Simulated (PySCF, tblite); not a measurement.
# C₄H₁₁GeNSi: geometry, infrared bands and NMR shifts

What infrared bands and NMR shifts should C₄H₁₁GeNSi (`[NH2][Ge@H]1[CH2]C=CC[SiH2]1`) show?

Computed with tblite 0.8.0 and PySCF 2.14.0, with density-fitted response routines of our own, on a single molecule in the gas phase. Atoms are numbered from 0 throughout.

### 1 Starting geometry

18 atoms, charge 0, multiplicity 1; geometry from: force field or distance geometry start.

Bonds of the start (Å): N0–Ge1 1.85, Ge1–C2 1.95, C2–C3 1.47, C3–C4 1.32, C4–C5 1.49, C5–Si6 1.90, Si6–Ge1 2.32, N0–H7 1.05, N0–H8 1.04, Ge1–H9 1.53, C2–H10 1.12, C2–H11 1.12, C3–H12 1.12, C4–H13 1.08, C5–H14 1.10, C5–H15 1.08, Si6–H16 1.47, Si6–H17 1.44.

### 2 Geometry optimisation with GFN2-xTB

Job settings and geometry (Å):

```
{"job": {"kind": "relax", "xc": "GFN2-xTB", "basis": "xTB"}, "charge": 0, "multiplicity": 1}
N      2.650400    -0.258800     0.916800
Ge     1.384400     0.008100    -0.401200
C      0.118900    -1.463300    -0.572200
C     -1.057500    -1.358700     0.306000
C     -1.879500    -0.331800     0.400000
C     -1.648200     0.851500    -0.469200
Si    -0.066200     1.771700     0.031800
H      2.368000     0.018600     1.886300
H      3.621400     0.013800     0.680600
H      1.973300     0.283400    -1.788800
H     -0.146300    -1.629300    -1.645500
H      0.696100    -2.342500    -0.179600
H     -1.302900    -2.208800     0.997000
H     -2.727700    -0.302900     1.064000
H     -1.470300     0.525200    -1.505600
H     -2.528500     1.473000    -0.430500
H     -0.187000     2.029000     1.477500
H      0.192900     2.928200    -0.779300
```

The run is started by

```bash
$ OMP_NUM_THREADS=1 python probes_run.py task.json out
```

This one command runs all jobs of the session in turn.

Standard output:

```text
step      E/eV     max force
  0    -563.23041    2.114
  1    -563.41619    0.777
  2    -563.48488    0.797
  3    -563.55338    0.676
  4    -563.60353    0.666
  5    -563.63247    0.522
  6    -563.65460    0.281
  7    -563.66840    0.319
  8    -563.68140    0.334
  9    -563.69334    0.311
 10    -563.70248    0.186
 11    -563.70967    0.206
 12    -563.71600    0.212
 13    -563.72161    0.234
 14    -563.72582    0.135
 15    -563.72863    0.153
 16    -563.73069    0.116
 17    -563.73253    0.149
 18    -563.73435    0.130
 19    -563.73604    0.088
 20    -563.73748    0.087
 21    -563.73872    0.073
 22    -563.73991    0.096
 23    -563.74127    0.096
 24    -563.74283    0.097
 25    -563.74437    0.092
 26    -563.74568    0.077
 27    -563.74684    0.081
 28    -563.74816    0.079
 29    -563.74983    0.100
 30    -563.75156    0.086
 31    -563.75291    0.083
 32    -563.75402    0.071
 33    -563.75525    0.086
 34    -563.75667    0.094
 35    -563.75813    0.080
 36    -563.75938    0.084
 37    -563.76058    0.087
 38    -563.76214    0.130
 39    -563.76442    0.161
 40    -563.76444    0.397
 41    -563.76880    0.097
 42    -563.77058    0.116
 43    -563.77289    0.122
 44    -563.77392    0.102
 45    -563.77576    0.090
 46    -563.77697    0.074
 47    -563.77795    0.088
 48    -563.77890    0.098
 49    -563.77988    0.077
 50    -563.78094    0.084
 51    -563.78185    0.080
 52    -563.78272    0.071
 53    -563.78335    0.064
 54    -563.78389    0.055
 55    -563.78447    0.074
 56    -563.78513    0.060
 57    -563.78572    0.062
 58    -563.78621    0.048
 59    -563.78663    0.063
 60    -563.78709    0.062
 61    -563.78760    0.052
 62    -563.78810    0.048
 63    -563.78849    0.047
 64    -563.78894    0.057
 65    -563.78936    0.059
 66    -563.78976    0.043
 67    -563.79007    0.042
 68    -563.79040    0.042
 69    -563.79084    0.064
 70    -563.79148    0.093
 71    -563.79217    0.085
 72    -563.79269    0.055
 73    -563.79297    0.035
 74    -563.79319    0.034
 75    -563.79342    0.044
 76    -563.79366    0.039
 77    -563.79389    0.026
 78    -563.79405    0.023
 79    -563.79415    0.022
 80    -563.79424    0.022
 81    -563.79435    0.028
 82    -563.79454    0.030
 83    -563.79479    0.040
 84    -563.79507    0.043
 85    -563.79532    0.036
 86    -563.79555    0.033
 87    -563.79573    0.024
 88    -563.79585    0.020
 89    -563.79595    0.019
 90    -563.79606    0.021
 91    -563.79625    0.034
 92    -563.79650    0.040
 93    -563.79673    0.029
 94    -563.79687    0.026
 95    -563.79695    0.022
 96    -563.79703    0.018
 97    -563.79712    0.022
 98    -563.79720    0.016
 99    -563.79725    0.017
100    -563.79729    0.016
101    -563.79735    0.021
102    -563.79741    0.023
103    -563.79747    0.015
104    -563.79750    0.013
105    -563.79753    0.014
106    -563.79757    0.020
107    -563.79762    0.025
108    -563.79768    0.020
109    -563.79771    0.008
```

Hardware: 1 thread of Arm Neoverse V2, shared host.

Relaxation path: (not every step is listed)

```tsv
step	energy from step 0 (eV)	largest force (eV/Å)
0	0.0000	2.1143
1	-0.1858	0.7768
2	-0.2545	0.7974
3	-0.3230	0.6760
4	-0.3731	0.6660
5	-0.4021	0.5222
6	-0.4242	0.2810
7	-0.4380	0.3192
8	-0.4510	0.3345
17	-0.5021	0.1492
26	-0.5153	0.0767
35	-0.5277	0.0800
44	-0.5435	0.1024
53	-0.5529	0.0639
62	-0.5577	0.0476
71	-0.5618	0.0851
80	-0.5638	0.0218
89	-0.5655	0.0194
98	-0.5668	0.0160
104	-0.5671	0.0135
105	-0.5671	0.0142
106	-0.5672	0.0197
107	-0.5672	0.0248
108	-0.5673	0.0201
109	-0.5673	0.0081
```

Close pairs (by a distance rule), those that changed most:

```tsv
bond	before (Å)	after (Å)	change (Å)
Ge1–C2	1.948	2.007	+0.059
C3–H12	1.123	1.082	-0.041
Ge1–Si6	2.324	2.361	+0.036
N0–H7	1.047	1.011	-0.036
C2–H11	1.123	1.088	-0.035
Si6–H17	1.436	1.464	+0.028
N0–H8	1.036	1.010	-0.025
C2–H10	1.118	1.094	-0.024
```

The end geometry stands in the next job.

### 3 Infrared spectrum with GFN2-xTB

Job settings and geometry (Å):

```
{"job": {"kind": "ir", "xc": "GFN2-xTB", "basis": "xTB"}, "charge": 0, "multiplicity": 1}
N      2.530460    -0.411152     0.953348
Ge     1.442375     0.083257    -0.439331
C      0.172973    -1.452589    -0.680000
C     -0.876818    -1.358331     0.371929
C     -1.717306    -0.334534     0.499267
C     -1.729718     0.857193    -0.399370
Si    -0.106567     1.842718    -0.161601
H      2.037204    -0.649928     1.803303
H      3.259400     0.243595     1.200339
H      2.434764     0.118498    -1.598336
H     -0.276847    -1.356031    -1.672011
H      0.679754    -2.414260    -0.637166
H     -0.932170    -2.174919     1.079853
H     -2.436585    -0.335809     1.307234
H     -1.767174     0.535044    -1.443588
H     -2.612191     1.466786    -0.213522
H     -0.089647     2.438751     1.180590
H     -0.020666     2.908027    -1.162594
```

Standard output:

```text
mode    cm-1     km/mol
  1      64.7      0.67
  2     134.4      5.27
  3     144.2      1.39
  4     182.4     34.53
  5     192.1      3.34
  6     216.3      9.53
  7     284.8      4.34
  8     348.3      4.16
  9     407.6     18.99
 10     423.0      4.26
 11     524.8     14.93
 12     531.7    179.38
 13     548.2    249.18
 14     571.0     62.58
 15     600.2     63.78
 16     630.0     12.63
 17     642.7    171.57
 18     675.7    113.16
 19     701.5     15.20
 20     750.0    191.23
 21     773.5     40.17
 22     788.1     37.31
 23     804.6    155.85
 24     815.5     51.97
 25     899.6      0.99
 26     967.3      9.15
 27    1060.9     12.39
 28    1101.4      2.37
 29    1145.7      2.22
 30    1166.7     24.07
 31    1199.2     26.05
 32    1255.9      1.31
 33    1352.5     21.13
 34    1453.5      0.67
 35    1465.8      1.54
 36    1507.9     24.89
 37    1683.2      9.60
 38    1808.6    627.51
 39    2201.6    329.68
 40    2236.6    355.58
 41    2921.7     37.70
 42    2935.6     22.81
 43    2998.7     12.60
 44    3000.8     42.69
 45    3043.4     28.59
 46    3061.3     95.65
 47    3415.7      3.04
 48    3440.7      4.34
```

Hardware: 1 thread of Arm Neoverse V2, shared host.

Which atoms move in the most intense modes:

```tsv
cm⁻¹	km/mol	atoms
532	179.4	H17 39 %, H9 24 %
548	249.2	N0 29 %, H16 29 %, C2 11 %
643	171.6	H9 22 %, H16 15 %
750	191.2	H16 21 %, H17 17 %, H10 12 %, C2 11 %
805	155.8	H14 20 %, C5 18 %, H15 14 %
1809	627.5	H9 98 %
2202	329.7	H16 97 %
2237	355.6	H17 97 %
```

### 4 Shielding tensors: PBE0/pcSseg-1

Same as in step 3 but for these lines:

```diff
@@ -1,2 +1,2 @@
-{"job": {"kind": "ir", "xc": "GFN2-xTB", "basis": "xTB"}, "charge": 0, "multiplicity": 1}
+{"job": {"kind": "nmr", "xc": "PBE0", "basis": "pcSseg-1"}, "charge": 0, "multiplicity": 1}
 N      2.530460    -0.411152     0.953348
```

With the program's defaults for keys left out, this is: GIAO PBE0/pcSseg-1 NMR shielding, non-relativistic, gas phase.

Standard output:

```text
coarse grid: 66864 points
cycle   1  E = -2579.2865776251  dE =  1.594e-02  |g| = 9.934e-01  |ddm| = 3.971e+00
cycle   2  E = -2579.1975099092  dE =  8.907e-02  |g| = 1.141e+00  |ddm| = 1.354e+00
cycle   3  E = -2579.3922225819  dE = -1.947e-01  |g| = 1.468e-01  |ddm| = 9.635e-01
cycle   4  E = -2579.3966798565  dE = -4.457e-03  |g| = 5.808e-02  |ddm| = 1.675e-01
cycle   5  E = -2579.3972693039  dE = -5.894e-04  |g| = 1.096e-02  |ddm| = 5.343e-02
cycle   6  E = -2579.3972987869  dE = -2.948e-05  |g| = 3.862e-03  |ddm| = 1.529e-02
cycle   7  E = -2579.3973020382  dE = -3.251e-06  |g| = 1.233e-03  |ddm| = 4.018e-03
final grid: 139880 points
cycle   8  E = -2579.3974169334  dE =  4.742e-07  |g| = 2.027e-03  |ddm| = 4.315e-03
cycle   9  E = -2579.3974146208  dE =  2.313e-06  |g| = 3.610e-03  |ddm| = 4.858e-03
cycle  10  E = -2579.3974179924  dE = -3.372e-06  |g| = 1.692e-04  |ddm| = 3.138e-03
cycle  11  E = -2579.3974180000  dE = -7.609e-09  |g| = 3.486e-05  |ddm| = 2.255e-04
cycle  12  E = -2579.3974180002  dE = -1.874e-10  |g| = 5.779e-06  |ddm| = 2.869e-05
converged SCF energy = -2579.3974180002

GIAO shielding tensors (ppm)
atom      isotropic    diamagn.    paramagn.     s11        s22        s33       span
  0 N      267.136     319.320     -52.183    229.206    260.399    311.804     82.598
  1 Ge    1395.584    2757.767   -1362.183   1258.967   1392.832   1534.953    275.986
  2 C      166.391     252.068     -85.677    153.182    163.990    182.002     28.820
  3 C       51.848     255.701    -203.853    -64.525     59.820    160.248    224.773
  4 C       55.040     256.826    -201.786    -56.125     61.370    159.876    216.001
  5 C      175.174     253.272     -78.098    159.375    176.863    189.283     29.908
  6 Si     438.771     880.320    -441.549    417.528    435.090    463.695     46.168
  7 H       32.404      33.554      -1.150     23.299     30.175     43.738     20.439
  8 H       32.300      30.764       1.536     23.507     27.885     45.507     22.000
  9 H       26.468      29.396      -2.928     19.751     21.574     38.078     18.327
 10 H       30.236      31.513      -1.277     25.389     27.452     37.868     12.480
 11 H       29.511      30.873      -1.362     25.070     27.173     36.289     11.219
 12 H       25.387      32.086      -6.700     22.406     26.499     27.255      4.848
 13 H       25.737      31.914      -6.177     22.572     27.161     27.479      4.908
 14 H       30.448      31.199      -0.750     26.126     27.839     37.379     11.253
 15 H       29.496      29.483       0.012     24.517     27.049     36.921     12.405
 16 H       28.286      28.960      -0.674     24.628     25.514     34.715     10.088
 17 H       27.969      28.696      -0.726     24.339     25.220     34.350     10.011
```

Wall time 40 s (1 thread of Arm Neoverse V2, shared host); peak memory 0.86 GiB.

The references, computed at this level on geometries of the same kind, shield at (ppm): 1H TMS 31.72, 13C TMS 186.9, 29Si TMS 349.2, 15N NH3 267.7, 73Ge GeMe4 1331. Their shielding less the atom's gives the shift. The references are single molecules in the gas phase, so shifts against H2O, NH3, PH3, H3PO4 or CFCl3 are not on the usual liquid scales and can be off by tens of ppm. Atoms listed in one row are averaged.

```tsv
atoms	environment	σ (ppm)	δ (ppm)
C3	alkene CH	51.8	135.1
C4	alkene CH	55.0	131.9
C2	allylic sp3 CH2 bonded to Ge	166.4	20.5
C5	allylic sp3 CH2 bonded to Si	175.2	11.8
H12	hydrogen on an alkene CH	25.39	6.33
H13	hydrogen on an alkene CH	25.74	5.98
H9	hydrogen on a germanium bonded to C, N, Si, in a 6-membered ring	26.47	5.25
H17	hydrogen on a silicon bonded to C, Ge, in a 6-membered ring	27.97	3.75
H16	hydrogen on a silicon bonded to C, Ge, in a 6-membered ring	28.29	3.43
H15	hydrogen on an allylic sp3 CH2 bonded to Si	29.50	2.22
H11	hydrogen on an allylic sp3 CH2 bonded to Ge	29.51	2.21
H10	hydrogen on an allylic sp3 CH2 bonded to Ge	30.24	1.48
H14	hydrogen on an allylic sp3 CH2 bonded to Si	30.45	1.27
H7, H8	hydrogen on a nitrogen bonded to Ge	32.35	-0.63
N0	nitrogen bonded to Ge, 2 H	267.1	0.6
Ge1	germanium bonded to C, N, Si, H, in a 6-membered ring	1396	-65
Si6	silicon bonded to C, Ge, 2 H, in a 6-membered ring	438.8	-89.6
```

The run also stored atomic charges by several schemes (e):

```tsv
atoms	Mulliken	IAO	Hirshfeld	ESP fit
N0	-0.66	-0.79	-0.33	-0.91
Ge1	0.34	0.63	0.31	0.45
C2	-0.40	-0.50	-0.15	-0.32
C3	-0.17	-0.17	-0.06	-0.09
C4	-0.18	-0.17	-0.06	-0.36
C5	-0.48	-0.53	-0.16	-0.09
Si6	0.51	0.43	0.23	0.13
```

Mayer bond orders: N0–Ge1 0.93, Ge1–C2 0.91, C2–C3 1.04, C3–C4 1.88, C4–C5 1.05, C5–Si6 0.88, Si6–Ge1 0.88.

Ring of atoms Ge1, C2, C3, C4, C5, Si6: NICS(0) -2.0, NICS(1) -3.9, NICS(1)zz -0.3 ppm (means of both faces; NICS(1) differs between them: -5.2 and -2.5).

The two faces differ (NICS(1)zz 2.3 and -2.8 ppm).

### 5 What came out

| quantity | value |
| --- | --- |
| strongest single infrared mode (GFN2-xTB) | 1809 cm⁻¹, 628 km/mol |
| zero-point energy (GFN2-xTB) | 84.5 kcal/mol |
| 13C shifts against TMS (PBE0/pcSseg-1) | 135.1, 131.9, 20.5, 11.8 ppm |
| 1H shifts against TMS (PBE0/pcSseg-1, means over atoms taken as alike) | 6.33, 5.98, 5.25, 3.75, 3.43, 2.22, 2.21, 1.48, 1.27, -0.63 ppm |
| 15N shifts against NH3 (PBE0/pcSseg-1) | 0.6 ppm |
| 73Ge shifts against GeMe4 (PBE0/pcSseg-1) | -65 ppm |
| 29Si shifts against TMS (PBE0/pcSseg-1) | -89.6 ppm |

**Reading.** The optimisation took 109 steps and gained 0.567 eV; among the close pairs (by a distance rule), Ge1–C2 changed most, from 1.948 to 2.007 Å. No mode is imaginary among the 48: a minimum at this level. The strongest single mode, at 1809 cm⁻¹, moves mainly H9. GFN2-xTB is a fitted tight-binding method: band positions and strengths are rough. Its intensities can rank the bands wrongly. At PBE0/pcSseg-1: Shielding is most anisotropic at Ge1 (span 276 ppm, paramagnetic term -1362 ppm). Spin-orbit coupling is left out, which matters for shieldings and couplings at and beside the heavy atoms.
